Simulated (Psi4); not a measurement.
# r2SCAN/6-31G(d) (spherical functions) run of AlSi2H5O (SMILES [SiH3][Al]1[O][SiH2]1)

What is the vertical singlet–triplet gap of AlSi2H5O at r2SCAN/6-31G* (spherical functions)? 

Program for the calculation: Psi4 1.11.

### 1 The system as given

The species is AlSi2H5O (9 atoms), meant as a singlet with charge 0. As SMILES, `[SiH3][Al]1[O][SiH2]1`. Geometry: relaxed at PBE0-D4/def2-TZVP.

Bond lengths: Si1–Al2 2.450 Å, Al2–O3 1.745 Å, Al2–Si4 2.280 Å, O3–Si4 1.688 Å, Si1–H5 1.488 Å, Si1–H6 1.489 Å, Si1–H7 1.487 Å, Si4–H8 1.490 Å, Si4–H9 1.490 Å. Some angles: Si1–Al2–O3 129.7°, Si1–Al2–Si4 177.0°, O3–Al2–Si4 47.3°, Al2–O3–Si4 83.2°, Al2–Si4–O3 49.5°, Al2–Si1–H5 109.6°, Al2–Si1–H6 109.4°, Al2–Si1–H7 111.5°, Al2–Si4–H8 126.2°, Al2–Si4–H9 126.3°.

### 2 Energy and gradient at r2SCAN/6-31G(d) (spherical functions)

File alh5osi2.inp:

```
memory 2200 MB

molecule mol {
  0 1
  Si    -1.23380219     3.24484873    -2.52221746
  Al    -0.23602679    -0.28138022     0.30764741
  O      2.63182157    -1.82415263     0.82070806
  Si     0.90442292    -3.54833874     2.87408446
  H     -3.33309894     2.50709965    -4.24224618
  H     -2.07888771     5.45450549    -1.00023204
  H      0.99494080     3.99261336    -4.06328911
  H      0.76212655    -6.28825265     2.24310491
  H      1.75555557    -3.34481524     5.54993666
  units bohr
  symmetry c1
  no_reorient
  no_com
}

set globals {
  basis 6-31G*
  puream true
  e_convergence 1e-09
  d_convergence 1e-08
  scf_type pk
  dft_radial_points 99
  dft_spherical_points 590
}

gradient('r2scan')
```

On the command line:

```sh
$ psi4 -i alh5osi2.inp -o alh5osi2.out -n 1
```

alh5osi2.out:

```text
[...]
  Running in c1 symmetry.
[...]
  Nuclear repulsion =  235.013439050145450
[...]
  Multiplicity = 1
[...]
  Nalpha       = 27
  Nbeta        = 27
[...]
    Number of basis functions: 78
[...]
   @RKS iter   1:  -899.16425560062714   -2.36533e-01   1.04685e-02 DIIS/ADIIS
[...]
   @RKS iter  13:  -899.48680647887829   -1.25056e-12   1.97122e-09 DIIS
[...]
    Orbital Energies [Eh]
    ---------------------
    Doubly Occupied:
       1A    -65.834999     2A    -65.822644     3A    -55.776007
       4A    -18.951617     5A     -5.213395     6A     -5.208620
       7A     -4.083486     8A     -3.556592     9A     -3.554210
      10A     -3.553443    11A     -3.549669    12A     -3.549532
      13A     -3.549393    14A     -2.625070    15A     -2.619431
      16A     -2.617686    17A     -0.918074    18A     -0.518285
      19A     -0.475527    20A     -0.380206    21A     -0.347875
      22A     -0.345400    23A     -0.338676    24A     -0.337848
      25A     -0.287585    26A     -0.271542    27A     -0.194024
[...]
  @RKS Final Energy:  -899.48680647887829
   => Energetics <=
    Nuclear Repulsion Energy =            235.0134390501454504
    One-Electron Energy =               -1714.7641506319523614
    Two-Electron Energy =                 651.1500686439220544
    DFT Exchange-Correlation Energy =     -70.8861635409934649
    Empirical Dispersion Energy =           0.0000000000000000
    VV10 Nonlocal Energy =                  0.0000000000000000
    Total Energy =                       -899.4868064788782931
[...]
 Multipole Moments:
 ------------------------------------------------------------------------------------
     Multipole            Electronic (a.u.)      Nuclear  (a.u.)        Total (a.u.)
 ------------------------------------------------------------------------------------
 L = 1.  Multiply by 2.5417464519 to convert [e a0] to [Debye]
 Dipole X            :        -12.0483203           11.4755508           -0.5727695
 Dipole Y            :         20.5563954          -20.1788734            0.3775220
 Dipole Z            :        -14.1442942           13.9784931           -0.1658011
 Magnitude           :                                                    0.7057462
[...]
  -Total Gradient:
     Atom            X                  Y                   Z
    ------   -----------------  -----------------  -----------------
       1       -0.000653641505     0.001546690945    -0.001218933659
       2        0.008487896367    -0.005549859341     0.002397424899
       3       -0.014260332379    -0.002604842200     0.006605198475
       4        0.006040177143     0.007059581807    -0.008128952082
       5        0.000772318216    -0.000200488435     0.000883378748
       6        0.000376570181    -0.001093940692    -0.000117662135
       7       -0.000630158346    -0.000797967131     0.000978198613
       8        0.000019613017     0.001585981362    -0.000008533073
       9       -0.000416174124     0.000254914624    -0.001490361440
[...]
```

Wall time 29 s (1 thread of AMD EPYC 9B45 (Zen 5), shared host); peak memory 1.4 GiB.

### 3 The triplet: a single-point energy at U-r2SCAN/6-31G(d) (spherical functions)

File job.py:

```python
import psi4

psi4.set_memory(2200000000)
psi4.set_num_threads(1)
psi4.set_output_file('psi4.out', False)

geom = psi4.geometry("""
0 3
Si
Al 1 2.450152
O 2 1.744515 1 129.7168
Si 3 1.687825 2 83.22528 1 179.88024
H 1 1.488279 2 109.5644 3 124.23694
H 1 1.488596 5 108.22216 2 -119.22646
H 1 1.487482 5 109.04571 6 -118.46243
H 4 1.489755 3 114.15444 2 117.9645
H 4 1.489804 8 107.37749 3 -127.59848
symmetry c1
no_reorient
no_com
""")

psi4.set_options({
    'basis': '6-31G*',
    'reference': 'uks',
    'puream': True,
    'e_convergence': 1e-09,
    'd_convergence': 1e-08,
    'scf_type': 'pk',
    'dft_radial_points': 99,
    'dft_spherical_points': 590,
    'maxiter': 100,
})

energy_value = psi4.energy('r2scan')
print(f'r2scan energy: {energy_value:.10f} Eh')
for k, v in sorted(psi4.core.scalar_variables().items()):
    print(f'{k:45s} {v:18.10f}')
```

On the command line:

```sh
$ python job.py
```

psi4.out:

```text
[...]
  Running in c1 symmetry.
[...]
  Nuclear repulsion =  235.013416177567279
[...]
  Multiplicity = 3
[...]
  Nalpha       = 28
  Nbeta        = 26
[...]
    Number of basis functions: 78
[...]
   @UKS iter   1:  -899.11455331481295   -1.86831e-01   9.78312e-03 DIIS/ADIIS
[...]
   @UKS iter  19:  -899.39291960676383   -8.41283e-12   5.18075e-09 DIIS
[...]
   @S^2 Observed:                2.013847903E+00
[...]
    Orbital Energies [Eh]
    ---------------------
    Alpha Occupied:
       1A    -65.887910     2A    -65.819682     3A    -55.761800
       4A    -18.991462     5A     -5.265270     6A     -5.202662
       7A     -4.071826     8A     -3.611083     9A     -3.606110
      10A     -3.604121    11A     -3.544476    12A     -3.543455
      13A     -3.543130    14A     -2.611894    15A     -2.609186
      16A     -2.607722    17A     -0.957902    18A     -0.523703
      19A     -0.504014    20A     -0.422015    21A     -0.381955
      22A     -0.378940    23A     -0.327433    24A     -0.322486
      25A     -0.304238    26A     -0.291496    27A     -0.252540
      28A     -0.109954
    Alpha Virtual:
[...]
  @UKS Final Energy:  -899.39291960676383
   => Energetics <=
    Nuclear Repulsion Energy =            235.0134161775672794
    One-Electron Energy =               -1713.9860086609960490
    Two-Electron Energy =                 650.4383937779155076
    DFT Exchange-Correlation Energy =     -70.8587209012505213
    Empirical Dispersion Energy =           0.0000000000000000
    VV10 Nonlocal Energy =                  0.0000000000000000
    Total Energy =                       -899.3929196067638259
[...]
 Multipole Moments:
 ------------------------------------------------------------------------------------
     Multipole            Electronic (a.u.)      Nuclear  (a.u.)        Total (a.u.)
 ------------------------------------------------------------------------------------
 L = 1.  Multiply by 2.5417464519 to convert [e a0] to [Debye]
 Dipole X            :         -0.0175999            0.0107409           -0.0068591
 Dipole Y            :         -0.0950098            0.7370012            0.6419913
 Dipole Z            :          3.5509456           -2.7893453            0.7616003
 Magnitude           :                                                    0.9961099
[...]
```

The script printed:

```text
r2scan energy: -899.3929196068 Eh
CURRENT ENERGY                                   -899.3929196068
CURRENT REFERENCE ENERGY                         -899.3929196068
DD SOLVATION ENERGY                                 0.0000000000
DFT FUNCTIONAL TOTAL ENERGY                      -899.3929196068
DFT TOTAL ENERGY                                 -899.3929196068
DFT VV10 ENERGY                                     0.0000000000
DFT XC ENERGY                                     -70.8587209013
GRID ELECTRONS ALPHA                               28.0000004960
GRID ELECTRONS BETA                                26.0000003265
GRID ELECTRONS TOTAL                               54.0000008225
NUCLEAR REPULSION ENERGY                          235.0134161776
ONE-ELECTRON ENERGY                             -1713.9860086610
PCM POLARIZATION ENERGY                             0.0000000000
PE ENERGY                                           0.0000000000
SCF ITERATION ENERGY                             -899.3929196068
SCF ITERATIONS                                     19.0000000000
SCF TOTAL ENERGY                                 -899.3929196068
TWO-ELECTRON ENERGY                               650.4383937779
XC GRID RADIAL POINTS                              99.0000000000
XC GRID SPHERICAL POINTS                          590.0000000000
XC GRID TOTAL POINTS                           499886.0000000000
```

Wall time 56 s (1 thread of AMD EPYC 9B45 (Zen 5), shared host); peak memory 1.4 GiB.

### 4 Results

At r2SCAN/6-31G* (spherical functions):

| quantity | value |
| --- | --- |
| singlet: total energy | -899.48681 Eh |
| singlet: dipole moment | 1.79 D |
| singlet: HOMO energy | -5.28 eV |
| singlet: LUMO energy | -2.18 eV |
| singlet: HOMO–LUMO gap | 3.10 eV |
| singlet: largest force on an atom | 0.819 eV/Å |
| triplet: total energy | -899.39292 Eh |
| triplet: dipole moment | 2.53 D |
| triplet: HOMO energy (highest over α and β) | -2.99 eV |
| triplet: ⟨S²⟩ | 2.014 |
| vertical energy of the triplet above the singlet | 2.555 eV |

**Reading.** At this shape the triplet lies 2.55 eV (246 kJ/mol) above the singlet. The largest force (singlet) is 0.82 eV/Å: the shape isn't a stationary point for this species at this level.
